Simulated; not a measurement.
# Sc3Si: a trial structure relaxed, part 2 of 2

Aim: relax Sc3Si from this start, Ni3Sn (D0_19) type (P6_3/mmc, No. 194), and see where it ends.

DFT PBE, scalar-relativistic, plane waves, PAW. Earlier steps stand in the parts before.

## Step 4: Relaxing cell and atoms

input.yaml

```yaml
crystal:
  lattice:
    - [6.1494552585, 0.0, 0.0]
    - [-3.0747276292, 5.3255844733, 0.0]
    - [0.0, 0.0, 4.8714432433]
  atoms:
    - { symbol: Sc, position: [0.8271273617, 0.6542547234, 0.25] }
    - { symbol: Sc, position: [0.1728726383, 0.8271273617, 0.75] }
    - { symbol: Sc, position: [0.3457452766, 0.1728726383, 0.25] }
    - { symbol: Sc, position: [0.1728726383, 0.3457452766, 0.75] }
    - { symbol: Sc, position: [0.8271273617, 0.1728726383, 0.25] }
    - { symbol: Sc, position: [0.6542547234, 0.8271273617, 0.75] }
    - { symbol: Si, position: [0.3333333333, 0.6666666667, 0.25] }
    - { symbol: Si, position: [0.6666666667, 0.3333333333, 0.75] }
basis:
  ecutwfc: 420
kpoints:
  mp_grid: { grid: [6, 6, 8] }
hamiltonian:
  xc: pbe
scf:
  occupations: { method: gaussian, width: 0.1 }
output:
  forces: true
  stress: true
  eigenvalues: true
relax:
  adjacent_minimum: "off"
  f_tol: 0.01
  max_steps: 80
  cell: { stress_tol: 0.05 }
```

Run with:

```console
dft run input.yaml --threads 1 --pin off --max-ram 2560MiB --backend cpu --events-out ev --progress --plain --runs-dir out
```

The program printed:

```text
Warning: RAYON_NUM_THREADS=1 ignored (pool sized by the plan → 1); use --threads N
[... 9 set-up lines as earlier in the session ...]
Crystal: 8 atoms, lattice volume = 159.537 Å³
Basis set: ecut = 420 eV, 3107 PW (Γ), exchange–correlation on 90×90×72 points (8 copies of the dense FFT grid, shifted against one another)
Bands: 45, of which v1, the nominal top of the filled ones, is band 37 counted from 1 (36 counted from 0)
[... 1 set-up line as earlier in the session ...]
Space group: P63/mmc (ITA 194), of the structure as read, at distance tolerance 5.4e-5 Å
k-points: 35 of 288
[... 8 set-up lines as earlier in the session ...]
SCF iter   1: F=—  HF=-14089.624088 eV  |F-HF|=—  |Δ(HF+E_count)|=         —  Δρ=3.63e-3  dr2=3.73e-2  ethr=1.77e-3  ⟨swp⟩=6.5  Hψ=6563  notcnv=0
preconditioner: auto → Kerker (q_TF=auto, 2.400 Å⁻¹)  [metal: Δε(μ)=0.009 eV  Ē_g=3.621 eV  σ=0.100 eV  W_gap=0.05  n_scr=32 (ndim 8)  ℏωp=15.0 eV  f_vac=0.000  D(μ)=13.17/eV (n_scr^D=148)]
SCF iter   2: F=—  HF=-14089.621013 eV  |F-HF|=—  |Δ(HF+E_count)|=   3.07e-3  Δρ=2.24e-3  dr2=1.64e-2  ethr=5.05e-5  ⟨swp⟩=1.7  Hψ=1907  notcnv=0
SCF iter   3: F=—  HF=-14089.618966 eV  |F-HF|=—  |Δ(HF+E_count)|=   2.05e-3  Δρ=3.92e-4  dr2=3.65e-4  ethr=2.22e-5  ⟨swp⟩=2.0  Hψ=1942  notcnv=0
SCF iter   4: F=—  HF=-14089.618889 eV  |F-HF|=—  |Δ(HF+E_count)|=   7.66e-5  Δρ=1.25e-4  dr2=4.02e-5  ethr=4.93e-7  ⟨swp⟩=2.7  Hψ=2548  notcnv=0
SCF iter   5: F=—  HF=-14089.618962 eV  |F-HF|=—  |Δ(HF+E_count)|=   7.29e-5  Δρ=4.35e-5  dr2=3.58e-6  ethr=5.43e-8  ⟨swp⟩=2.1  Hψ=1916  notcnv=0
SCF iter   6: F=—  HF=-14089.618962 eV  |F-HF|=—  |Δ(HF+E_count)|=   6.84e-7  Δρ=8.61e-6  dr2=1.50e-7  ethr=4.84e-9  ⟨swp⟩=2.7  Hψ=2649  notcnv=0
SCF iter   7: F=-14089.618962 eV  HF=-14089.618962 eV  |F-HF|=5.09e-11  |Δ(HF+E_count)|=   1.90e-8  Δρ=1.82e-6  dr2=4.20e-9  ethr=1.35e-10  ⟨swp⟩=8.8  Hψ=5440  notcnv=0
SCF 1 converged in 7 iterations: F = -14089.618962 eV  dr2 = 4.20e-9
relax step   1: F+E_penalty+E_count = -14089.61896155 eV  Δ(F+E_penalty+E_count) = +0.000e0 eV  max|allowed force component| = 1.103e-1 eV/Å  Δτ_max = 0.0000 Å  P = +0.020 GPa  Ω = 159.537 Å³  (7 SCF iters, dr2 threshold 1.00e-7 eV, accepted)
Crystal: 8 atoms, lattice volume = 160.184 Å³
[... 2 set-up lines as earlier in the session ...]
iter 1 solved again at ethr=6.17e-5 eV; its pass at ethr=3.10e-3 eV (dr2=4.57e-2 eV) is discarded
SCF iter   1: F=—  HF=-14089.626562 eV  |F-HF|=—  |Δ(HF+E_count)|=         —  Δρ=2.58e-3  dr2=4.57e-2  ethr=6.17e-5  ⟨swp⟩=1.1  Hψ=7066  notcnv=0
preconditioner: auto → Kerker (q_TF=auto, 2.399 Å⁻¹)  [metal: Δε(μ)=0.002 eV  Ē_g=3.616 eV  σ=0.100 eV  W_gap=0.01  n_scr=32 (ndim 8)  ℏωp=15.0 eV  f_vac=0.000  D(μ)=13.29/eV (n_scr^D=148)]
SCF iter   2: F=—  HF=-14089.619951 eV  |F-HF|=—  |Δ(HF+E_count)|=   6.61e-3  Δρ=1.56e-3  dr2=1.88e-2  ethr=6.17e-5  ⟨swp⟩=1.2  Hψ=1583  notcnv=0
SCF iter   3: F=—  HF=-14089.615638 eV  |F-HF|=—  |Δ(HF+E_count)|=   4.31e-3  Δρ=2.58e-4  dr2=1.78e-4  ethr=2.54e-5  ⟨swp⟩=2.0  Hψ=1979  notcnv=0
SCF iter   4: F=—  HF=-14089.615684 eV  |F-HF|=—  |Δ(HF+E_count)|=   4.66e-5  Δρ=7.21e-5  dr2=2.42e-5  ethr=2.41e-7  ⟨swp⟩=2.0  Hψ=2175  notcnv=0
iter 5 did not close the SCF: its close was put off for the readings that it lacked (scf_convergence_deferred on its scf_iter line)
SCF iter   5: F=-14089.615678 eV  HF=-14089.615679 eV  |F-HF|=2.18e-7  |Δ(HF+E_count)|=   5.78e-6  Δρ=1.62e-5  dr2=4.01e-7  ethr=3.27e-8  ⟨swp⟩=2.0  Hψ=2370  notcnv=0
SCF iter   6: F=-14089.615678 eV  HF=-14089.615678 eV  |F-HF|=1.33e-8  |Δ(HF+E_count)|=   8.81e-8  Δρ=4.00e-6  dr2=3.48e-8  ethr=5.42e-10  ⟨swp⟩=3.8  Hψ=6284  notcnv=0
SCF 2 converged in 6 iterations: F = -14089.615678 eV  dr2 = 3.48e-8
relax step   2: F+E_penalty+E_count = -14089.61567842 eV  Δ(F+E_penalty+E_count) = +3.283e-3 eV  max|allowed force component| = 1.705e-1 eV/Å  Δτ_max = 0.0237 Å  P = -0.277 GPa  Ω = 160.184 Å³  energy of the carried Pulay correction = -1.165e-4 eV  (6 SCF iters, dr2 threshold 7.61e-7 eV, rejected (line search))
Crystal: 8 atoms, lattice volume = 159.568 Å³
iter 1 solved again at ethr=2.37e-5 eV; its pass at ethr=3.10e-3 eV (dr2=1.76e-2 eV) is discarded
SCF iter   1: F=—  HF=-14089.627271 eV  |F-HF|=—  |Δ(HF+E_count)|=         —  Δρ=1.61e-3  dr2=1.77e-2  ethr=2.37e-5  ⟨swp⟩=1.2  Hψ=5985  notcnv=0
preconditioner: auto → Kerker (q_TF=auto, 2.400 Å⁻¹)  [metal: Δε(μ)=0.020 eV  Ē_g=3.598 eV  σ=0.100 eV  W_gap=0.11  n_scr=32 (ndim 8)  ℏωp=15.0 eV  f_vac=0.000  D(μ)=13.30/eV (n_scr^D=150)]
SCF iter   2: F=—  HF=-14089.624739 eV  |F-HF|=—  |Δ(HF+E_count)|=   2.53e-3  Δρ=9.84e-4  dr2=7.50e-3  ethr=2.37e-5  ⟨swp⟩=1.2  Hψ=1583  notcnv=0
SCF iter   3: F=—  HF=-14089.623011 eV  |F-HF|=—  |Δ(HF+E_count)|=   1.73e-3  Δρ=1.65e-4  dr2=7.10e-5  ethr=1.01e-5  ⟨swp⟩=2.0  Hψ=1985  notcnv=0
SCF iter   4: F=—  HF=-14089.622978 eV  |F-HF|=—  |Δ(HF+E_count)|=   3.22e-5  Δρ=4.67e-5  dr2=1.19e-5  ethr=9.59e-8  ⟨swp⟩=2.0  Hψ=2071  notcnv=0
SCF iter   5: F=—  HF=-14089.622977 eV  |F-HF|=—  |Δ(HF+E_count)|=   1.55e-6  Δρ=1.10e-5  dr2=1.62e-7  ethr=1.60e-8  ⟨swp⟩=2.6  Hψ=2526  notcnv=0
SCF iter   6: F=—  HF=-14089.623072 eV  |F-HF|=—  |Δ(HF+E_count)|=   9.56e-5  Δρ=2.58e-6  dr2=1.26e-8  ethr=2.19e-10  ⟨swp⟩=2.0  Hψ=2656  notcnv=0
SCF iter   7: F=—  HF=-14089.623072 eV  |F-HF|=—  |Δ(HF+E_count)|=  5.17e-10  Δρ=4.16e-7  dr2=2.84e-10  ethr=1.70e-11  ⟨swp⟩=2.0  Hψ=2043  notcnv=0
SCF iter   8: F=-14089.623072 eV  HF=-14089.623072 eV  |F-HF|=3.64e-12  |Δ(HF+E_count)|=  3.64e-11  Δρ=1.09e-7  dr2=1.58e-11  ethr=1.00e-12  ⟨swp⟩=5.0  Hψ=5181  notcnv=0
SCF 3 converged in 8 iterations: F = -14089.623072 eV  dr2 = 1.58e-11
relax step   3: F+E_penalty+E_count = -14089.62307242 eV  Δ(F+E_penalty+E_count) = -4.111e-3 eV  max|allowed force component| = 8.857e-3 eV/Å  Δτ_max = 0.0088 Å  P = +0.008 GPa  Ω = 159.568 Å³  energy of the carried Pulay correction = -5.503e-6 eV  (8 SCF iters, accepted)
Crystal: 8 atoms, lattice volume = 159.584 Å³
Basis set: ecut = 420 eV, 3095 PW (Γ), exchange–correlation on 90×90×72 points (8 copies of the dense FFT grid, shifted against one another)
iter 1 solved again at ethr=2.42e-7 eV; its pass at ethr=3.10e-3 eV (dr2=1.79e-4 eV) is discarded
SCF iter   1: F=—  HF=-14089.623346 eV  |F-HF|=—  |Δ(HF+E_count)|=         —  Δρ=2.04e-4  dr2=1.74e-4  ethr=2.42e-7  ⟨swp⟩=2.3  Hψ=7077  notcnv=0
preconditioner: auto → Kerker (q_TF=auto, 2.400 Å⁻¹)  [metal: Δε(μ)=0.013 eV  Ē_g=3.607 eV  σ=0.100 eV  W_gap=0.08  n_scr=32 (ndim 8)  ℏωp=15.0 eV  f_vac=0.000  D(μ)=13.35/eV (n_scr^D=150)]
SCF iter   2: F=—  HF=-14089.623322 eV  |F-HF|=—  |Δ(HF+E_count)|=   2.38e-5  Δρ=1.23e-4  dr2=6.98e-5  ethr=2.34e-7  ⟨swp⟩=1.2  Hψ=1582  notcnv=0
SCF iter   3: F=—  HF=-14089.623290 eV  |F-HF|=—  |Δ(HF+E_count)|=   3.21e-5  Δρ=2.10e-5  dr2=1.13e-6  ethr=9.43e-8  ⟨swp⟩=2.0  Hψ=2043  notcnv=0
SCF iter   4: F=—  HF=-14089.623385 eV  |F-HF|=—  |Δ(HF+E_count)|=   9.50e-5  Δρ=7.38e-6  dr2=1.16e-7  ethr=1.53e-9  ⟨swp⟩=2.3  Hψ=2280  notcnv=0
iter 5 did not close the SCF: its close was put off for the readings that it lacked (scf_convergence_deferred on its scf_iter line)
SCF iter   5: F=-14089.623385 eV  HF=-14089.623385 eV  |F-HF|=2.53e-9  |Δ(HF+E_count)|=   2.19e-8  Δρ=1.45e-6  dr2=4.66e-9  ethr=1.57e-10  ⟨swp⟩=2.3  Hψ=2554  notcnv=0
SCF iter   6: F=-14089.623385 eV  HF=-14089.623385 eV  |F-HF|=3.09e-11  |Δ(HF+E_count)|=   1.12e-9  Δρ=2.99e-7  dr2=1.39e-10  ethr=6.29e-12  ⟨swp⟩=1.8  Hψ=4312  notcnv=0
SCF 4 converged in 6 iterations: F = -14089.623385 eV  dr2 = 1.39e-10
relax step   4: F+E_penalty+E_count = -14089.62338475 eV  Δ(F+E_penalty+E_count) = -3.123e-4 eV  max|allowed force component| = 4.200e-3 eV/Å  Δτ_max = 0.0015 Å  P = +0.015 GPa  Ω = 159.584 Å³  energy of the carried Pulay correction = -8.405e-6 eV  (6 SCF iters, dr2 threshold 6.05e-8 eV, accepted)
[... 1 set-up line as earlier in the session ...]
iter 1 solved again at ethr=1.90e-7 eV; its pass at ethr=3.10e-3 eV (dr2=1.41e-4 eV) is discarded
SCF iter   1: F=—  HF=-14089.623312 eV  |F-HF|=—  |Δ(HF+E_count)|=         —  Δρ=7.58e-6  dr2=1.04e-8  ethr=1.90e-7  ⟨swp⟩=3.4  Hψ=10247  notcnv=0
eigensolver tolerance schedule: the retry pair's looser diagonalisation over-reported the residual by 13531.18 of it (diagonalisation noise at 4.88 of the residual, at the tolerance the schedule requests for it); recorded, not acted on — ethr = c·dr2/N_el stays at c = 1.0e-1
preconditioner: auto → Kerker (q_TF=auto, 2.400 Å⁻¹)  [metal: Δε(μ)=0.014 eV  Ē_g=3.606 eV  σ=0.100 eV  W_gap=0.08  n_scr=32 (ndim 8)  ℏωp=15.0 eV  f_vac=0.000  D(μ)=13.35/eV (n_scr^D=150)]
SCF iter   2: F=—  HF=-14089.623395 eV  |F-HF|=—  |Δ(HF+E_count)|=   8.36e-5  Δρ=3.84e-6  dr2=2.41e-9  ethr=1.40e-11  ⟨swp⟩=3.1  Hψ=3291  notcnv=0
SCF iter   3: F=—  HF=-14089.623395 eV  |F-HF|=—  |Δ(HF+E_count)|=   2.56e-8  Δρ=6.90e-7  dr2=1.04e-10  ethr=3.26e-12  ⟨swp⟩=3.0  Hψ=3158  notcnv=0
iter 4 did not close the SCF: its close was put off for the readings that it lacked (scf_convergence_deferred on its scf_iter line)
SCF iter   4: F=-14089.623395 eV  HF=-14089.623395 eV  |F-HF|=9.09e-12  |Δ(HF+E_count)|=  7.39e-10  Δρ=1.00e-7  dr2=1.36e-11  ethr=1.00e-12  ⟨swp⟩=1.0  Hψ=1575  notcnv=0
iter 5 did not close the SCF: its close was put off for the readings that it lacked (scf_convergence_deferred on its scf_iter line)
SCF iter   5: F=-14089.623395 eV  HF=-14089.623395 eV  |F-HF|=3.64e-12  |Δ(HF+E_count)|=  7.28e-12  Δρ=2.11e-8  dr2=1.32e-12  ethr=1.00e-12  ⟨swp⟩=1.0  Hψ=1575  notcnv=0
iter 6 did not close the SCF: its close was put off for the readings that it lacked (scf_convergence_deferred on its scf_iter line)
SCF iter   6: F=-14089.623395 eV  HF=-14089.623395 eV  |F-HF|=1.82e-12  |Δ(HF+E_count)|=  1.82e-12  Δρ=6.43e-9  dr2=1.41e-13  ethr=1.00e-12  ⟨swp⟩=1.0  Hψ=1575  notcnv=0
iter 7 did not close the SCF: its close was put off for the readings that it lacked (scf_convergence_deferred on its scf_iter line)
SCF iter   7: F=-14089.623395 eV  HF=-14089.623395 eV  |F-HF|=1.82e-12  |Δ(HF+E_count)|=    0.00e0  Δρ=2.55e-9  dr2=1.48e-14  ethr=1.00e-12  ⟨swp⟩=1.0  Hψ=1575  notcnv=0
SCF iter   8: F=-14089.623395 eV  HF=-14089.623395 eV  |F-HF|=3.64e-12  |Δ(HF+E_count)|=  1.82e-12  Δρ=6.92e-10  dr2=8.09e-16  ethr=1.00e-12  ⟨swp⟩=1.1  Hψ=3313  notcnv=0
SCF 5 converged in 8 iterations: F = -14089.623395 eV  dr2 = 8.09e-16
relax step   5: F+E_penalty+E_count = -14089.62339534 eV  Δ(F+E_penalty+E_count) = -1.059e-5 eV  max|allowed force component| = 4.204e-3 eV/Å  Δτ_max = 0.0000 Å  P = +0.015 GPa  Ω = 159.584 Å³  stress off target by 4.68e-2 GPa  SCF on the basis re-selected at this cell (its energy is not comparable with the rows above)  (8 SCF iters)
basis re-selected at this cell: Δ(F+E_penalty+E_count) = -1.059e-5 eV, ΔP = -0.000 GPa vs the last step (what re-selecting the basis moved, of the pressure what is left beyond the Pulay correction that the steps carried, after the strain that the cell walked since its last selection, with what the two solves' SCF thresholds leave and, on support functions, any second-order correction that the steps lacked; it is no measure of the basis error at this ecutwfc). This SCF's stress stands 4.68e-2 GPa from its target on what of the cell is left free (relax.cell.stress_tol is 5.00e-2 GPa) and its largest allowed force component is 4.20e-3 eV/Å (relax.f_tol is 1.00e-2 eV/Å): within both
SCF converged after 8 iterations
Free energy (F): -14089.623395 eV
Harris-Foulkes:  -14089.623395 eV  (|F-HF|=3.64e-12)
Internal energy: -14089.556652 eV  (E = F + TS)
E sigma→0 (E₀):  -14089.590023 eV
Entropy (-TS):   -0.066744 eV (-8.343 meV/atom)
Fermi energy:    10.761285 eV
--- Per-component energies (eV) ---
  E_band       = -871.818563
  E_kinetic    = 1654.593223
  E_local      = -5010.150608  (includes V_loc(G=0)·N_el)
  E_nonlocal   = 551.855042
  E_hartree    = 1755.055574
  E_xc         = -740.112138
  E_vxc        = -873.706593  (∫ρ·V_xc dr)
  E_paw        = -6760.359394  (= ΣΔE_a)
  E_vpaw       = -704.520853  (= ΣTr[D̂ρ^β])
  E_aug_tail   = 0.000078  (compensation charges beyond the density's cutoff)
  E_ewald      = -5540.438428
  E_smearing   = -0.066744  (= −TS)
  E_closure    = 0.000000  (closes the sum)
  Σ components = -14089.623395   (vs F -14089.623395, Δ=0.00e0)
--- Forces (eV/Å), atoms counted from 1 ---
  atom   1  Sc     0.00000000     0.00420446    -0.00000000
  atom   2  Sc    -0.00364117     0.00210223     0.00000000
  atom   3  Sc    -0.00364117    -0.00210223    -0.00000000
  atom   4  Sc    -0.00000000    -0.00420446     0.00000000
  atom   5  Sc     0.00364117    -0.00210223    -0.00000000
  atom   6  Sc     0.00364117     0.00210223     0.00000000
  atom   7  Si     0.00000000    -0.00000000    -0.00000000
  atom   8  Si    -0.00000000     0.00000000     0.00000000
  max |Σ_I F_I| component: 1.08e-17 eV/Å
--- Stress (GPa, compression-positive) ---
        0.045426       0.000000       0.000000
        0.000000       0.045426       0.000000
        0.000000       0.000000      -0.046751
  P = ⅓ Tr σ = 0.0147 GPa (0.147 kbar)
--- Band table (eV; the first three rows and the last of 35) ---
  k-point 0: bands = ["-38.5972", "-38.5069", "-38.5055", "-38.5055", "-38.4623", "-38.4623", "-17.5256", "-17.4733", "-17.3942", "-17.3474", "-17.3474", "-17.2966", "-17.2966", "-17.2797", "-17.2797", "-17.1561", "-17.0588", "-17.0588", "-17.0029", "-16.9707", "-16.9445", "-16.9445", "-16.9376", "-16.9376", "2.0823", "3.5648", "8.0083", "8.0083", "8.0182", "8.3727", "8.3727", "8.5537", "9.3036", "9.3418", "10.0069", "10.0069", "10.3235", "10.3235", "10.5228", "10.7726", "11.8288", "11.8288", "12.0125", "12.0125", "12.0843"]
  k-point 1: bands = ["-38.5938", "-38.5103", "-38.5039", "-38.5039", "-38.4639", "-38.4639", "-17.5236", "-17.4766", "-17.3814", "-17.3814", "-17.3787", "-17.3139", "-17.3139", "-17.2344", "-17.2344", "-17.1491", "-17.0522", "-17.0522", "-17.0187", "-16.9779", "-16.9451", "-16.9451", "-16.9375", "-16.9375", "2.1635", "3.5416", "7.9787", "8.0520", "8.0520", "8.1812", "8.4823", "8.4823", "9.1766", "9.7254", "10.0559", "10.0559", "10.1159", "10.1159", "10.6633", "10.7871", "11.8479", "11.8479", "12.0187", "12.0187", "12.1664"]
  k-point 2: bands = ["-38.5841", "-38.5202", "-38.4992", "-38.4992", "-38.4686", "-38.4686", "-17.5179", "-17.4836", "-17.4183", "-17.4183", "-17.3535", "-17.3535", "-17.3369", "-17.1657", "-17.1657", "-17.1293", "-17.0632", "-17.0414", "-17.0414", "-16.9983", "-16.9465", "-16.9465", "-16.9386", "-16.9386", "2.3899", "3.4629", "7.6742", "7.7394", "8.1852", "8.1852", "8.7959", "8.7959", "9.1840", "9.6747", "9.6747", "10.1713", "10.1713", "10.2349", "10.7943", "10.8976", "11.8100", "11.8100", "11.9196", "11.9196", "12.4084"]
  k-point 34: bands = ["-38.5341", "-38.5341", "-38.5022", "-38.5022", "-38.4839", "-38.4839", "-17.4111", "-17.4111", "-17.3775", "-17.3775", "-17.3094", "-17.3094", "-17.2489", "-17.2489", "-17.2031", "-17.2031", "-17.1162", "-17.1162", "-17.0247", "-17.0247", "-16.9918", "-16.9918", "-16.9602", "-16.9602", "3.3752", "3.3752", "6.7679", "6.7679", "7.6770", "7.6770", "9.0025", "9.0025", "9.4603", "9.4603", "10.8271", "10.8271", "10.9530", "10.9530", "11.1197", "11.1197", "11.8205", "11.8205", "12.0357", "12.0357", "12.1771"]
--- Relaxed structure (4 steps of the walk, 3 accepted, 1 SCFs on fresh bases) ---
  F+E_penalty+E_count = -14089.62339534 eV   max|allowed force component| = 4.204e-3 eV/Å   (the final SCF, on the basis selected at the relaxed cell)
  cell:  # Å, volume = 159.5836 Å³
    - [6.164496259606277, -2.8938158335213045e-11, -1.141309443704393e-30]
    - [-3.082248129778077, 5.338610362367657, 2.1063324095958217e-19]
    - [2.8830999061604764e-34, 1.9267141167862246e-19, 4.849115563086421]
  atoms:
    - { symbol: Sc, position: [0.8261609310187084, 0.6523218620374163, 0.25] }
    - { symbol: Sc, position: [0.17383906898129178, 0.826160931018708, 0.75] }
    - { symbol: Sc, position: [0.3476781379625838, 0.17383906898129187, 0.25] }
    - { symbol: Sc, position: [0.17383906898129187, 0.34767813796258373, 0.75] }
    - { symbol: Sc, position: [0.8261609310187082, 0.1738390689812919, 0.25] }
    - { symbol: Sc, position: [0.6523218620374163, 0.8261609310187081, 0.75] }
    - { symbol: Si, position: [0.3333333333333333, 0.6666666666666667, 0.25] }
    - { symbol: Si, position: [0.666666666666667, 0.3333333333333333, 0.75] }
```

Run time: 71 s. Hardware: 1 thread of Intel Xeon 6975P-C (Granite Rapids), shared host; peak memory 0.57 GiB.

The steps of the relaxation:

| step | energy from step 1 (eV/cell) | largest force component (eV/Å) | pressure (GPa) | volume (Å³) |
| --- | --- | --- | --- | --- |
| 1 | 0.0000 | 0.1103 | 0.02 | 159.54 |
| 2 | 0.0033 | 0.1705 | -0.28 | 160.18 |
| 3 | -0.0041 | 0.0089 | 0.01 | 159.57 |
| 4 | -0.0044 | 0.0042 | 0.01 | 159.58 |
| 5 | -0.0044 | 0.0042 | 0.01 | 159.58 |

Step 1 is the start. Step 5 repeats the geometry before it on a plane-wave basis chosen anew for that cell, so its energy need not be comparable with the rows above. Step 2 was tried and not accepted.

|  | before | after | change |
| --- | --- | --- | --- |
| a (Å) | 6.149 | 6.164 | +0.2 % |
| b (Å) | 6.149 | 6.164 | +0.2 % |
| c (Å) | 4.871 | 4.849 | -0.5 % |
| volume (Å³/atom) | 19.94 | 19.95 | 0.0 % |
| shortest distance (Å) | 2.960 | 2.950 | -0.4 % |
| space group (0.01 Å) | P6_3/mmc | P6_3/mmc | same |

The run keeps the 24 symmetry operations of the start, so it could not have lowered the symmetry.

## Step 5: Changing settings: mp_grid.shift [0.5, 0.5, 0.5], accuracy high, ecutwfc left out

input.yaml

```yaml
crystal:
  lattice:
    - [6.1644962596, 0.0, 0.0]
    - [-3.0822481298, 5.3386103624, 0.0]
    - [0.0, 0.0, 4.8491155631]
  atoms:
    - { symbol: Sc, position: [0.826160931, 0.652321862, 0.25] }
    - { symbol: Sc, position: [0.173839069, 0.826160931, 0.75] }
    - { symbol: Sc, position: [0.347678138, 0.173839069, 0.25] }
    - { symbol: Sc, position: [0.173839069, 0.347678138, 0.75] }
    - { symbol: Sc, position: [0.826160931, 0.173839069, 0.25] }
    - { symbol: Sc, position: [0.652321862, 0.826160931, 0.75] }
    - { symbol: Si, position: [0.3333333333, 0.6666666667, 0.25] }
    - { symbol: Si, position: [0.6666666667, 0.3333333333, 0.75] }
kpoints:
  mp_grid: { grid: [6, 6, 8], shift: [0.5, 0.5, 0.5] }
hamiltonian:
  xc: pbe
scf:
  occupations: { method: gaussian, width: 0.1 }
output:
  forces: true
  eigenvalues: true
  stress: true
accuracy: high
```

Run with:

```console
dft run input.yaml --threads 1 --pin off --max-ram 2560MiB --backend cpu --events-out ev --progress --plain --runs-dir out
```

The program printed (excerpt; [...] marks lines left out):

```text
Warning: crystal.symmetry: narrowed to the stabiliser of the k-point mesh — unitary ops 24 → 8; excluded 16 operations that carry a point of the 6×6×8 mesh (shift [0.5, 0.5, 0.5]) off the mesh (the run samples exactly the mesh kpoints.mp_grid names, as under crystal.symmetry.detect: [...]
Warning: RAYON_NUM_THREADS=1 ignored (pool sized by the plan → 1); use --threads N
[...]
[... 3 set-up lines as earlier in the session ...]
[...]
  atom   2  Sc    -0.00984092     0.00568166     0.00000000
  atom   3  Sc    -0.00961710    -0.00144556     0.00000000
  atom   4  Sc     0.00355666    -0.00905143     0.00000000
  atom   5  Sc     0.00984092    -0.00568166     0.00000000
  atom   6  Sc     0.00961710     0.00144556     0.00000000
  atom   7  Si    -0.00146936     0.00084833     0.00000000
  atom   8  Si     0.00146936    -0.00084833     0.00000000
[...]
--- Stress (GPa, compression-positive) ---
        0.155754      -0.013531       0.000000
       -0.013531       0.140130      -0.000000
        0.000000      -0.000000      -0.171478
  P = ⅓ Tr σ = 0.0415 GPa (0.415 kbar)
--- Band table (eV; the first three rows and the last of 48) ---
[...]
```

Run time: 21 s. Hardware: 1 thread of Intel Xeon 6975P-C (Granite Rapids), shared host; peak memory 0.59 GiB.

```csv
run,ending,energy change,pressure (GPa),gap (eV),force (eV/Å),cycles,time
step 4,converged,0,0.0,0.00,0.00,-,71 s
variant,converged,+0.1 meV/atom,0.0,0.00,0.01,9,21 s
```

Changing the k-point mesh and accuracy level hardly moves the energy: +0.1 meV/atom.

## Step 6: Results

This closing draws on all 2 parts. Changes of volume or cell count from the first structure of part 1.

Formation energies count from the elements, computed with the same settings in runs not shown here.

```
                          quantity                                                                       value
                              cell  a = 6.164 Å, b = 6.164 Å, c = 4.849 Å, α = 90.00°, β = 90.00°, γ = 120.00°
                       space group                                                          P6_3/mmc (No. 194)
                            volume                                                               19.95 Å³/atom
                   gap on the mesh                                                                none (metal)
formation energy from the elements                                                              -0.389 eV/atom
```

What this shows: The space group stayed P6_3/mmc, and from the first guess the volume went from 18.46 to 19.95 Å³/atom. With -0.39 eV/atom it lies under the elements, which doesn't yet make it stable against other compounds of them.
